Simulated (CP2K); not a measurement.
# PbO (SMILES [O][Pb]) at PM6

Aim: the vertical ionisation energy of PbO at PM6, from 2 runs. 

Program for the calculation: CP2K 2026.2.

2 further runs of the same task are left out: 1 that didn't finish, 1 set aside as unsound or not needed.

### 1 The molecule

PbO: 2 atoms, total charge 0, spin state singlet. SMILES: `[O][Pb]`. The bond length is the measured one.

Bond lengths: O1–Pb2 1.922 Å.

### 2 The energy at PM6

molecule.xyz

```xyz
2

O      0.000000     0.000000     0.000000
Pb     0.000000     0.000000     1.921813
```

job.inp

```
&FORCE_EVAL
   METHOD QS
   &DFT
      # Quickstep
      &QS
         METHOD PM6
         EPS_DEFAULT 1.0E-10
         &SE
            &COULOMB
               CUTOFF [angstrom] 50
               RC_RANGE [angstrom] 0
            &END COULOMB
            &EXCHANGE
               CUTOFF [angstrom] 50
               RC_RANGE [angstrom] 0
            &END EXCHANGE
         &END SE
      &END QS
      &POISSON
         PERIODIC NONE
         POISSON_SOLVER ANALYTIC
      &END POISSON
      &SCF
         SCF_GUESS ATOMIC
         EPS_SCF 1.0E-06
         MAX_SCF 30
         &OT
            MINIMIZER CG
            PRECONDITIONER FULL_ALL
         &END OT
         &OUTER_SCF
            EPS_SCF 1.0E-06
            MAX_SCF 10
         &END OUTER_SCF
      &END SCF
      &PRINT
         &MOMENTS
            PERIODIC F
            REFERENCE COM
            MAX_MOMENT 1
         &END MOMENTS
         &MO_CUBES
            NLUMO 1
            NHOMO -1
            WRITE_CUBE F
         &END MO_CUBES
         &HIRSHFELD OFF
         &END HIRSHFELD
      &END PRINT
   &END DFT
   &SUBSYS
      # box in angstrom
      &CELL
         ABC 10 10 11.9
         PERIODIC NONE
      &END CELL
      &TOPOLOGY
         COORD_FILE_NAME molecule.xyz
         COORD_FILE_FORMAT XYZ
         &CENTER_COORDINATES
         &END CENTER_COORDINATES
      &END TOPOLOGY
   &END SUBSYS
&END FORCE_EVAL

&GLOBAL
   PROJECT job
   RUN_TYPE ENERGY
   PRINT_LEVEL MEDIUM
&END GLOBAL
```

Command:

```bash
$ OMP_NUM_THREADS=1 cp2k.psmp job.inp > job.out
```

Log:

```text
CP2K| version string:                                       CP2K version 2026.2
[...]
 GLOBAL| Method name                                                        CP2K
[...]
 GLOBAL| Run type                                                         ENERGY
[...]
                             - Atoms:                                          2
[...]
                             - Spherical basis functions:                      8
[...]
 Number of electrons:                                                         10
[...]
     1 OT CG       0.15E+00    0.0     0.47032100       -12.9707415658 -1.30E+01
[...]
    20 OT CG       0.24E+00    0.0     0.00000067       -13.7549104417 -8.95E-11
  *** SCF run converged in    20 steps ***
  Core-core repulsion energy [eV]:                            128.77107751330178
  Core Hamiltonian energy [eV]:                              -631.61942195400104
  Two-electron integral energy [eV]:                          257.11639299920921
  Electronic energy [eV]:                                    -503.06122545439638
  Total energy [eV]:                                         -374.29014794109469
  Atomic reference energy [eV]:                               376.17885985923226
  Heat of formation [kcal/mol]:                                43.55473497972362
[...]
 SE_DIPOLE| Moment [Debye]         -0.00000209      -0.00000388      -5.35965768
 SE_DIPOLE| Derivative [a.u.]       0.00000000       0.00000000       0.00000000
 *** WARNING in qs_scf_post_se.F:140 :: Printing of MO cube files not ***
 *** implemented for Semi-Empirical method.                           ***
 ENERGY| Total FORCE_EVAL ( QS ) energy [hartree]            -13.754910441679481
[...]
```

Wall time 0.64 s (1 thread of Arm Neoverse N1, shared host); peak memory 0.14 GiB.

### 3 The doublet cation at the same level

molecule.xyz is that of step 2.

calc.inp

```
&GLOBAL
    PROJECT_NAME calc
    RUN_TYPE ENERGY
    PRINT_LEVEL MEDIUM
&END GLOBAL
&FORCE_EVAL
    METHOD Quickstep
    &DFT
        CHARGE 1
        MULTIPLICITY 2
        UKS T
        &QS
            METHOD PM6
            EPS_DEFAULT 1.0E-10
            &SE
                &COULOMB
                    CUTOFF [angstrom] 50
                    RC_RANGE [angstrom] 0
                &END COULOMB
                &EXCHANGE
                    CUTOFF [angstrom] 50
                    RC_RANGE [angstrom] 0
                &END EXCHANGE
            &END SE
        &END QS
        &POISSON
            PERIODIC NONE
            POISSON_SOLVER ANALYTIC
        &END POISSON
        &SCF
            SCF_GUESS ATOMIC
            EPS_SCF 1.0E-06
            MAX_SCF 80
            ADDED_MOS 4
            &DIAGONALIZATION
                ALGORITHM STANDARD
            &END DIAGONALIZATION
            &MIXING
                METHOD DIRECT_P_MIXING
                ALPHA 0.4
            &END MIXING
        &END SCF
        &PRINT
            &MOMENTS
                PERIODIC F
                REFERENCE COM
                MAX_MOMENT 1
            &END MOMENTS
            &MO ON
                ENERGIES T
                OCCUPATION_NUMBERS T
                NDIGITS 6
                &EACH
                    QS_SCF 0
                &END EACH
                ADD_LAST NUMERIC
            &END MO
            &HIRSHFELD OFF
            &END HIRSHFELD
        &END PRINT
    &END DFT
    &SUBSYS
        &CELL
            ABC [angstrom] 10 10 11.9
            PERIODIC NONE
        &END CELL
        &TOPOLOGY
            COORD_FILE_NAME molecule.xyz
            COORD_FILE_FORMAT XYZ
            &CENTER_COORDINATES
            &END CENTER_COORDINATES
        &END TOPOLOGY
    &END SUBSYS
&END FORCE_EVAL
```

Command:

```bash
$ OMP_NUM_THREADS=1 cp2k.psmp -i calc.inp -o calc.out
```

Log:

```text
CP2K| version string:                                       CP2K version 2026.2
[...]
 GLOBAL| Method name                                                        CP2K
[...]
 GLOBAL| Run type                                                         ENERGY
[...]
 *** WARNING in qs_environment.F:2210 :: More added MOs requested than     ***
 *** available. The full set of unoccupied MOs will be used. Use           ***
 *** 'ADDED_MOS -1' to always use all available MOs and to get rid of this ***
[...]
                             - Atoms:                                          2
[...]
                             - Spherical basis functions:                      8
[...]
 Number of electrons:                                                          5
[...]
     1 P_Mix/Diag. 0.40E+00    0.0     0.56181135       -11.8532361502 -1.19E+01
[...]
    20 DIIS/Diag.  0.16E-06    0.0     0.00000059       -13.4562650432 -6.13E-12
  *** SCF run converged in    20 steps ***
  Core-core repulsion energy [eV]:                            128.77107751330178
  Core Hamiltonian energy [eV]:                              -582.13512006840313
  Two-electron integral energy [eV]:                          174.40089837880109
  Electronic energy [eV]:                                    -494.93467087900268
  Total energy [eV]:                                         -366.16359336570088
  Atomic reference energy [eV]:                               376.17885985923226
  Heat of formation [kcal/mol]:                               230.95755032201996
[...]
 SE_DIPOLE| Moment [Debye]          0.00000000      -0.00000000      -2.35922370
 SE_DIPOLE| Derivative [a.u.]       0.00000000       0.00000000       0.00000000
 ENERGY| Total FORCE_EVAL ( QS ) energy [hartree]            -13.456265043186241
[...]
```

Run time: 0.44 s. Hardware: 1 thread of Arm Neoverse N1, shared host; peak memory 0.13 GiB.

### 4 Outcome

Level: PM6.

```
                                          quantity           value
                         singlet PbO: total energy    -13.75491 Eh
                        singlet PbO: dipole moment          5.36 D
                    singlet PbO: heat of formation   43.6 kcal/mol
                      doublet cation: total energy    -13.45627 Eh
doublet cation: HOMO energy (highest over α and β)       -15.33 eV
 doublet cation: LUMO energy (lowest over α and β)        -7.34 eV
                 doublet cation: heat of formation  231.0 kcal/mol
vertical ionisation energy (to the doublet cation)        8.127 eV
```

Removing an electron at fixed nuclei costs 8.13 eV (784 kJ/mol).
